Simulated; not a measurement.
# Bi2SO2: a trial structure relaxed, part 2 of 2

Where does Bi2SO2 go from the start given, ThCr2Si2 type (I4/mmm, No. 139)?

DFT PBE, scalar-relativistic, plane waves, PAW.

### Step 4. Relaxing cell and atoms

input.yaml

```yaml
crystal:
  lattice:
    - [-2.3070360552, 2.3070360552, 4.5454390227]
    - [2.3070360552, -2.3070360552, 4.5454390227]
    - [2.3070360552, 2.3070360552, -4.5454390227]
  atoms:
    - { symbol: Bi, position: [0.25, 0.75, 0.5] }
    - { symbol: Bi, position: [0.75, 0.25, 0.5] }
    - { symbol: S, position: [0.0, 0.0, 0.0] }
    - { symbol: O, position: [0.6684962417, 0.6684962417, 0.0] }
    - { symbol: O, position: [0.3315037583, 0.3315037583, 0.0] }
basis:
  ecutwfc: 420
kpoints:
  mp_grid: { grid: [12, 12, 12] }
hamiltonian:
  xc: pbe
scf:
  occupations: { method: gaussian, width: 0.02 }
output:
  forces: true
  stress: true
  eigenvalues: true
relax:
  adjacent_minimum: "off"
  f_tol: 0.01
  max_steps: 80
  cell: { stress_tol: 0.05 }
```

The run is started by

```console
$ dft run input.yaml --threads 1 --pin off --max-ram 2560MiB --backend cpu --events-out ev --progress --plain --runs-dir out
```

Log:

```text
Warning: RAYON_NUM_THREADS=1 ignored (pool sized by the plan → 1); use --threads N
Engine: dft, aarch64-unknown-linux-gnu
Pseudopotentials: kind: paw
Pseudopotential: Bi, paw, valence charge 15, recommended cutoff 420 eV (normal), Bi.paw
Pseudopotential: S, paw, valence charge 6, recommended cutoff 420 eV (normal), S.paw
Pseudopotential: O, paw, valence charge 6, recommended cutoff 420 eV (normal), O.paw
Functional definition: PBE
  parameter kappa = 0.804
  parameter beta = 0.06672455060314922
  exchange = pbe_x(kappa = kappa, mu = beta*pi^2/3)
  correlation = pbe_c(beta = beta)
Crystal: 5 atoms, lattice volume = 96.771 Å³
Basis set: ecut = 420 eV, 1911 PW (Γ), exchange–correlation on 80×80×80 points (8 copies of the dense FFT grid, shifted against one another)
Bands: 29, of which v1, the nominal top of the filled ones, is band 24 counted from 1 (23 counted from 0)
Symmetry: 16 space group operations
Space group: I4/mmm (ITA 139), of the structure as read, at distance tolerance 4.6e-5 Å
k-points: 163 of 1728
Non-local potential: Bi, projectors of the file, l = 0: 2, l = 1: 2, l = 2: 2, l = 3: 2
Non-local potential: S, projectors of the file, l = 0: 2, l = 1: 2, l = 2: 2
Non-local potential: O, projectors of the file, l = 0: 2, l = 1: 2, l = 2: 1
PAW form: soft (Blöchl's): semilocal exchange-correlation on the pseudo side does not see the compensation charge
PAW one-centre angular grid: Bi, 590 points (default); XC on 64 Gauss nodes
PAW one-centre angular grid: S, 110 points (default); XC on 64 Gauss nodes
PAW one-centre angular grid: O, 110 points (default); XC on 64 Gauss nodes
Initial density: superposition of atomic densities (neutral atoms: chi_scale 0, normalization atom), corrected by the library's trained network
Initial wavefunctions: pseudopotential atomic-orbital guess
Functional: x = pbe(κ = 0.804, μ = 0.2195149727645171), c = pbe(β = 0.06672455060314922)
SCF iter   1: F=—  HF=-26827.246771 eV  |F-HF|=—  |Δ(HF+E_count)|=         —  Δρ=5.10e-3  dr2=3.80e-2  ethr=1.77e-3  ⟨swp⟩=7.4  Hψ=22656  notcnv=0
preconditioner: auto → Resta (q_TF=auto, 2.427 Å⁻¹)  ε∞=3.5  [insulator: Δε(μ)=0.578 eV  Ē_g=16.439 eV  σ=0.020 eV  W_gap=1.00  n_scr=22 (ndim 8)  ℏωp=26.2 eV  f_vac=0.018  D(μ)=0.00/eV (n_scr^D=0)  ε∞_Penn≈3.5]
SCF iter   2: F=—  HF=-26827.241093 eV  |F-HF|=—  |Δ(HF+E_count)|=   5.68e-3  Δρ=4.10e-3  dr2=1.10e-2  ethr=7.92e-5  ⟨swp⟩=2.0  Hψ=8524  notcnv=0  defer=163
SCF iter   3: F=—  HF=-26827.239293 eV  |F-HF|=—  |Δ(HF+E_count)|=   1.80e-3  Δρ=1.17e-3  dr2=1.62e-3  ethr=2.29e-5  ⟨swp⟩=2.0  Hψ=6827  notcnv=0  defer=163
SCF iter   4: F=—  HF=-26827.239045 eV  |F-HF|=—  |Δ(HF+E_count)|=   2.48e-4  Δρ=2.19e-4  dr2=5.62e-5  ethr=3.37e-6  ⟨swp⟩=2.0  Hψ=6505  notcnv=0  defer=163
SCF iter   5: F=—  HF=-26827.239054 eV  |F-HF|=—  |Δ(HF+E_count)|=   9.29e-6  Δρ=7.73e-5  dr2=7.55e-6  ethr=1.17e-7  ⟨swp⟩=2.3  Hψ=7272  notcnv=0  defer=163
SCF iter   6: F=—  HF=-26827.239058 eV  |F-HF|=—  |Δ(HF+E_count)|=   4.03e-6  Δρ=3.34e-5  dr2=9.12e-7  ethr=1.57e-8  ⟨swp⟩=2.0  Hψ=6601  notcnv=0  defer=163
SCF iter   7: F=—  HF=-26827.239058 eV  |F-HF|=—  |Δ(HF+E_count)|=   1.08e-7  Δρ=1.28e-5  dr2=1.11e-7  ethr=1.90e-9  ⟨swp⟩=2.9  Hψ=8610  notcnv=0  defer=163
SCF iter   8: F=-26827.239058 eV  HF=-26827.239058 eV  |F-HF|=1.76e-9  |Δ(HF+E_count)|=   1.22e-7  Δρ=2.10e-6  dr2=3.57e-9  ethr=2.08e-10  ⟨swp⟩=9.2  Hψ=21757  notcnv=0
SCF 1 converged in 8 iterations: F = -26827.239058 eV  dr2 = 3.57e-9
relax step   1: F+E_penalty+E_count = -26827.23905793 eV  Δ(F+E_penalty+E_count) = +0.000e0 eV  max|allowed force component| = 2.932e-3 eV/Å  Δτ_max = 0.0000 Å  P = +0.110 GPa  Ω = 96.771 Å³  (8 SCF iters, dr2 threshold 1.00e-7 eV, accepted)
Crystal: 5 atoms, lattice volume = 97.060 Å³
Initial density: handed on by an earlier stage of this run
Initial wavefunctions: those handed on with the density
iter 1 solved again at ethr=2.07e-7 eV; its pass at ethr=3.10e-3 eV (dr2=9.92e-5 eV) is discarded
SCF iter   1: F=—  HF=-26827.238524 eV  |F-HF|=—  |Δ(HF+E_count)|=         —  Δρ=5.48e-4  dr2=9.14e-5  ethr=2.07e-7  ⟨swp⟩=2.1  Hψ=24930  notcnv=0
preconditioner: auto → Resta (q_TF=auto, 2.426 Å⁻¹)  ε∞=3.5  [insulator: Δε(μ)=0.537 eV  Ē_g=16.426 eV  σ=0.020 eV  W_gap=1.00  n_scr=22 (ndim 8)  ℏωp=26.1 eV  f_vac=0.018  D(μ)=0.00/eV (n_scr^D=0)  ε∞_Penn≈3.5]
SCF iter   2: F=—  HF=-26827.238514 eV  |F-HF|=—  |Δ(HF+E_count)|=   9.61e-6  Δρ=2.67e-4  dr2=2.35e-5  ethr=1.91e-7  ⟨swp⟩=2.0  Hψ=6333  notcnv=0
SCF iter   3: F=—  HF=-26827.238518 eV  |F-HF|=—  |Δ(HF+E_count)|=   3.89e-6  Δρ=1.24e-4  dr2=8.80e-6  ethr=4.89e-8  ⟨swp⟩=2.0  Hψ=7009  notcnv=0
SCF iter   4: F=—  HF=-26827.238518 eV  |F-HF|=—  |Δ(HF+E_count)|=   6.23e-7  Δρ=2.25e-5  dr2=3.23e-7  ethr=1.83e-8  ⟨swp⟩=2.0  Hψ=6005  notcnv=0
SCF iter   5: F=-26827.238518 eV  HF=-26827.238518 eV  |F-HF|=6.73e-9  |Δ(HF+E_count)|=   1.06e-7  Δρ=3.33e-6  dr2=1.01e-8  ethr=1.13e-10  ⟨swp⟩=5.1  Hψ=19301  notcnv=0
SCF 2 converged in 5 iterations: F = -26827.238518 eV  dr2 = 1.01e-8
relax step   2: F+E_penalty+E_count = -26827.23851765 eV  Δ(F+E_penalty+E_count) = +5.403e-4 eV  max|allowed force component| = 1.041e-2 eV/Å  Δτ_max = 0.0047 Å  P = -0.121 GPa  Ω = 97.060 Å³  energy of the carried Pulay correction = -4.666e-4 eV  (5 SCF iters, dr2 threshold 5.44e-8 eV, rejected (line search))
Crystal: 5 atoms, lattice volume = 96.925 Å³
iter 1 solved again at ethr=7.04e-8 eV; its pass at ethr=3.10e-3 eV (dr2=3.38e-5 eV) is discarded
SCF iter   1: F=—  HF=-26827.238859 eV  |F-HF|=—  |Δ(HF+E_count)|=         —  Δρ=3.15e-4  dr2=3.22e-5  ethr=7.04e-8  ⟨swp⟩=2.2  Hψ=24622  notcnv=0
preconditioner: auto → Resta (q_TF=auto, 2.427 Å⁻¹)  ε∞=3.5  [insulator: Δε(μ)=0.535 eV  Ē_g=16.433 eV  σ=0.020 eV  W_gap=1.00  n_scr=22 (ndim 8)  ℏωp=26.1 eV  f_vac=0.018  D(μ)=0.00/eV (n_scr^D=0)  ε∞_Penn≈3.5]
SCF iter   2: F=—  HF=-26827.238859 eV  |F-HF|=—  |Δ(HF+E_count)|=   6.29e-7  Δρ=1.58e-4  dr2=8.56e-6  ethr=6.71e-8  ⟨swp⟩=2.0  Hψ=6547  notcnv=0
SCF iter   3: F=—  HF=-26827.238842 eV  |F-HF|=—  |Δ(HF+E_count)|=   1.70e-5  Δρ=7.39e-5  dr2=3.00e-6  ethr=1.78e-8  ⟨swp⟩=2.0  Hψ=7006  notcnv=0
SCF iter   4: F=—  HF=-26827.238853 eV  |F-HF|=—  |Δ(HF+E_count)|=   1.18e-5  Δρ=1.34e-5  dr2=1.05e-7  ethr=6.25e-9  ⟨swp⟩=2.0  Hψ=6196  notcnv=0
SCF iter   5: F=—  HF=-26827.238853 eV  |F-HF|=—  |Δ(HF+E_count)|=   1.83e-8  Δρ=1.85e-6  dr2=2.17e-9  ethr=2.20e-10  ⟨swp⟩=2.0  Hψ=6997  notcnv=0
SCF iter   6: F=—  HF=-26827.238853 eV  |F-HF|=—  |Δ(HF+E_count)|=   1.60e-9  Δρ=6.54e-7  dr2=8.03e-10  ethr=4.52e-12  ⟨swp⟩=2.0  Hψ=6671  notcnv=0
SCF iter   7: F=-26827.238853 eV  HF=-26827.238853 eV  |F-HF|=7.28e-12  |Δ(HF+E_count)|=  7.28e-12  Δρ=1.84e-7  dr2=4.12e-11  ethr=1.00e-12  ⟨swp⟩=3.9  Hψ=20254  notcnv=0
SCF 3 converged in 7 iterations: F = -26827.238853 eV  dr2 = 4.12e-11
relax step   3: F+E_penalty+E_count = -26827.23885340 eV  Δ(F+E_penalty+E_count) = +2.045e-4 eV  max|allowed force component| = 7.470e-5 eV/Å  Δτ_max = 0.0020 Å  P = -0.003 GPa  Ω = 96.925 Å³  energy of the carried Pulay correction = -2.603e-4 eV  (7 SCF iters, accepted)
Initial wavefunctions: pseudopotential atomic-orbital guess (no wavefunctions were taken with the density)
iter 1 solved again at ethr=8.54e-8 eV; its pass at ethr=3.10e-3 eV (dr2=4.10e-5 eV) is discarded
SCF iter   1: F=—  HF=-26827.239135 eV  |F-HF|=—  |Δ(HF+E_count)|=         —  Δρ=2.41e-5  dr2=2.35e-8  ethr=8.54e-8  ⟨swp⟩=3.9  Hψ=37358  notcnv=0
preconditioner: auto → Resta (q_TF=auto, 2.427 Å⁻¹)  ε∞=3.5  [insulator: Δε(μ)=0.536 eV  Ē_g=16.433 eV  σ=0.020 eV  W_gap=1.00  n_scr=22 (ndim 8)  ℏωp=26.1 eV  f_vac=0.018  D(μ)=0.00/eV (n_scr^D=0)  ε∞_Penn≈3.5]
SCF iter   2: F=—  HF=-26827.239150 eV  |F-HF|=—  |Δ(HF+E_count)|=   1.44e-5  Δρ=1.21e-5  dr2=8.74e-9  ethr=4.89e-11  ⟨swp⟩=3.3  Hψ=10637  notcnv=0
SCF iter   3: F=—  HF=-26827.239151 eV  |F-HF|=—  |Δ(HF+E_count)|=   1.75e-6  Δρ=4.94e-6  dr2=2.20e-9  ethr=1.82e-11  ⟨swp⟩=2.0  Hψ=6071  notcnv=0
SCF iter   4: F=—  HF=-26827.239152 eV  |F-HF|=—  |Δ(HF+E_count)|=   3.12e-7  Δρ=3.25e-7  dr2=6.06e-11  ethr=4.59e-12  ⟨swp⟩=2.0  Hψ=7009  notcnv=0
SCF iter   5: F=-26827.239152 eV  HF=-26827.239152 eV  |F-HF|=3.64e-12  |Δ(HF+E_count)|=  5.46e-11  Δρ=1.16e-7  dr2=4.97e-12  ethr=1.00e-12  ⟨swp⟩=4.9  Hψ=17236  notcnv=0
SCF 4 converged in 5 iterations: F = -26827.239152 eV  dr2 = 4.97e-12
relax step   4: F+E_penalty+E_count = -26827.23915158 eV  Δ(F+E_penalty+E_count) = -2.982e-4 eV  max|allowed force component| = 5.557e-5 eV/Å  Δτ_max = 0.0000 Å  P = +0.002 GPa  Ω = 96.925 Å³  stress off target by 6.91e-3 GPa  SCF on the basis re-selected at this cell (its energy is not comparable with the rows above)  (5 SCF iters)
basis re-selected at this cell: Δ(F+E_penalty+E_count) = -2.982e-4 eV, ΔP = +0.004 GPa vs the last step (what re-selecting the basis moved, of the pressure what is left beyond the Pulay correction that the steps carried, after the strain that the cell walked since its last selection, with what the two solves' SCF thresholds leave and, on support functions, any second-order correction that the steps lacked; it is no measure of the basis error at this ecutwfc). This SCF's stress stands 6.91e-3 GPa from its target on what of the cell is left free (relax.cell.stress_tol is 5.00e-2 GPa) and its largest allowed force component is 5.56e-5 eV/Å (relax.f_tol is 1.00e-2 eV/Å): within both
SCF converged after 5 iterations
Free energy (F): -26827.239152 eV
Harris-Foulkes:  -26827.239152 eV  (|F-HF|=3.64e-12)
Internal energy: -26827.239152 eV  (E = F + TS)
E sigma→0 (E₀):  -26827.239152 eV
Fermi energy:    9.077778 eV
--- Per-component energies (eV) ---
  E_band       = -205.883734
  E_kinetic    = 1053.117728
  E_local      = -3979.114695  (includes V_loc(G=0)·N_el)
  E_nonlocal   = 1251.845942
  E_hartree    = 1339.894185
  E_xc         = -548.172812
  E_vxc        = -564.763572  (∫ρ·V_xc dr)
  E_paw        = -22240.409038  (= ΣΔE_a)
  E_vpaw       = -646.761136  (= ΣTr[D̂ρ^β])
  E_aug_tail   = 0.003697  (compensation charges beyond the density's cutoff)
  E_ewald      = -3704.404160
  E_smearing   = -0.000000  (= −TS)
  E_closure    = 0.000000  (closes the sum)
  Σ components = -26827.239152   (vs F -26827.239152, Δ=0.00e0)
--- Forces (eV/Å), atoms counted from 1 ---
  atom   1  Bi     0.00000000    -0.00000000     0.00000000
  atom   2  Bi    -0.00000000     0.00000000     0.00000000
  atom   3  S      0.00000000     0.00000000     0.00000000
  atom   4  O     -0.00000000    -0.00000000    -0.00005557
  atom   5  O     -0.00000000     0.00000000     0.00005557
  max |Σ_I F_I| component: 6.94e-18 eV/Å
--- Stress (GPa, compression-positive) ---
        0.006032       0.000000       0.000000
        0.000000       0.006032      -0.000000
        0.000000       0.000000      -0.006911
  P = ⅓ Tr σ = 0.0017 GPa (0.017 kbar)
--- Band table (eV; the first three rows and the last of 163) ---
  k-point 0: bands = ["-14.2841", "-14.2739", "-14.2095", "-14.0897", "-14.0897", "-14.0049", "-14.0049", "-13.9913", "-13.9140", "-13.8584", "-9.0498", "-7.6007", "-2.6854", "0.1859", "0.4595", "3.3754", "3.3754", "5.0034", "5.6003", "5.6003", "6.9264", "7.6345", "7.6345", "8.7733", "9.6970", "12.4629", "12.4629", "12.5080", "16.0657"]
  k-point 1: bands = ["-14.2685", "-14.2621", "-14.2000", "-14.0916", "-14.0834", "-14.0119", "-14.0044", "-13.9968", "-13.9210", "-13.8729", "-9.0058", "-7.6389", "-2.6883", "0.0713", "0.0894", "3.3762", "3.9202", "5.2195", "5.5966", "5.6412", "6.7843", "7.4216", "7.8564", "8.7494", "10.0615", "11.5778", "12.5108", "13.1982", "15.1216"]
  k-point 2: bands = ["-14.2402", "-14.2257", "-14.1647", "-14.0963", "-14.0664", "-14.0305", "-14.0198", "-14.0016", "-13.9403", "-13.9058", "-8.8805", "-7.7432", "-2.6908", "-0.5899", "-0.2522", "3.4464", "5.0907", "5.5288", "5.6983", "5.7638", "6.7285", "7.1292", "8.1891", "8.6849", "10.6059", "10.8390", "12.6681", "13.5973", "13.7233"]
  k-point 162: bands = ["-14.2865", "-14.2736", "-14.2040", "-14.0868", "-14.0868", "-14.0064", "-14.0064", "-13.9983", "-13.9139", "-13.8584", "-8.9240", "-7.6972", "-2.3672", "-0.8590", "0.3053", "3.0936", "3.0936", "5.7222", "5.7222", "6.4212", "7.7119", "8.1956", "8.1956", "8.6908", "10.0093", "11.5772", "13.2862", "13.2862", "14.3573"]
--- Relaxed structure (3 steps of the walk, 2 accepted, 1 SCFs on fresh bases) ---
  F+E_penalty+E_count = -26827.23915158 eV   max|allowed force component| = 5.557e-5 eV/Å   (the final SCF, on the basis selected at the relaxed cell)
  cell:  # Å, volume = 96.9246 Å³
    - [-2.3082227397652915, 2.3082227397652915, 4.547978689341001]
    - [2.3082227397652915, -2.3082227397652915, 4.547978689341001]
    - [2.3082227397652915, 2.3082227397652915, -4.547978689341001]
  atoms:
    - { symbol: Bi, position: [0.24999999999999997, 0.75, 0.5] }
    - { symbol: Bi, position: [0.75, 0.24999999999999997, 0.5] }
    - { symbol: S, position: [1.5652632032285314e-36, 2.2826755047082746e-37, 1.793530753699359e-36] }
    - { symbol: O, position: [0.6687170266084351, 0.6687170266084351, 5.486070636277826e-36] }
    - { symbol: O, position: [0.33128297339156476, 0.33128297339156476, -8.835375339782642e-36] }
```

Run time: 1.9 min. Hardware: 1 thread of Arm Neoverse V1, shared host; peak memory 0.64 GiB.

Relaxation path:

```
step  energy from step 1 (eV/cell)  largest force component (eV/Å)  pressure (GPa)  volume (Å³)
   1                        0.0000                          0.0029            0.11        96.77
   2                        0.0005                          0.0104           -0.12        97.06
   3                        0.0002                          0.0001            0.00        96.92
   4                       -0.0001                          0.0001            0.00        96.92
```

Step 1 is the start. Step 4 repeats the geometry before it on a plane-wave basis chosen anew for that cell, so its energy need not be comparable with the rows above. Step 2 was tried and not accepted.

Lengths and angles in the start's conventional setting:

|  | before | after | change |
| --- | --- | --- | --- |
| a (Å) | 4.614 | 4.616 | +0.1 % |
| b (Å) | 4.614 | 4.616 | +0.1 % |
| c (Å) | 9.091 | 9.096 | +0.1 % |
| volume (Å³/atom) | 19.35 | 19.38 | +0.2 % |
| shortest distance (Å) | 2.423 | 2.424 | 0.0 % |
| space group (0.01 Å) | I4/mmm | I4/mmm | same |

Forces and stress were held to the start's 16 operations: a distortion of lower symmetry was not tested.

### Step 5. Results

The summary covers parts 1 to 2. Changes of volume or cell count from the first structure of part 1.

Formation energies count from the elements, computed with the same settings in runs not shown here.

```
                          quantity                                                                      value
               cell (conventional)  a = 4.616 Å, b = 4.616 Å, c = 9.096 Å, α = 90.00°, β = 90.00°, γ = 90.00°
                       space group                                                           I4/mmm (No. 139)
                            volume                                                              19.38 Å³/atom
                   gap on the mesh                                                                    0.54 eV
formation energy from the elements                                                             -0.429 eV/atom
```

**Reading.** The space group stayed I4/mmm, and from the first guess the volume went from 17.66 to 19.38 Å³/atom. With -0.43 eV/atom it lies under the elements, which doesn't yet make it stable against other compounds of them. Spin-orbit coupling is left out, which matters for the bands of Bi.

These are semilocal Kohn-Sham gaps, which aren't the measured quantity. Such gaps usually fall short of the measured ones; spin-orbit coupling, left out here, narrows gaps with Bi, so the two errors partly cancel.
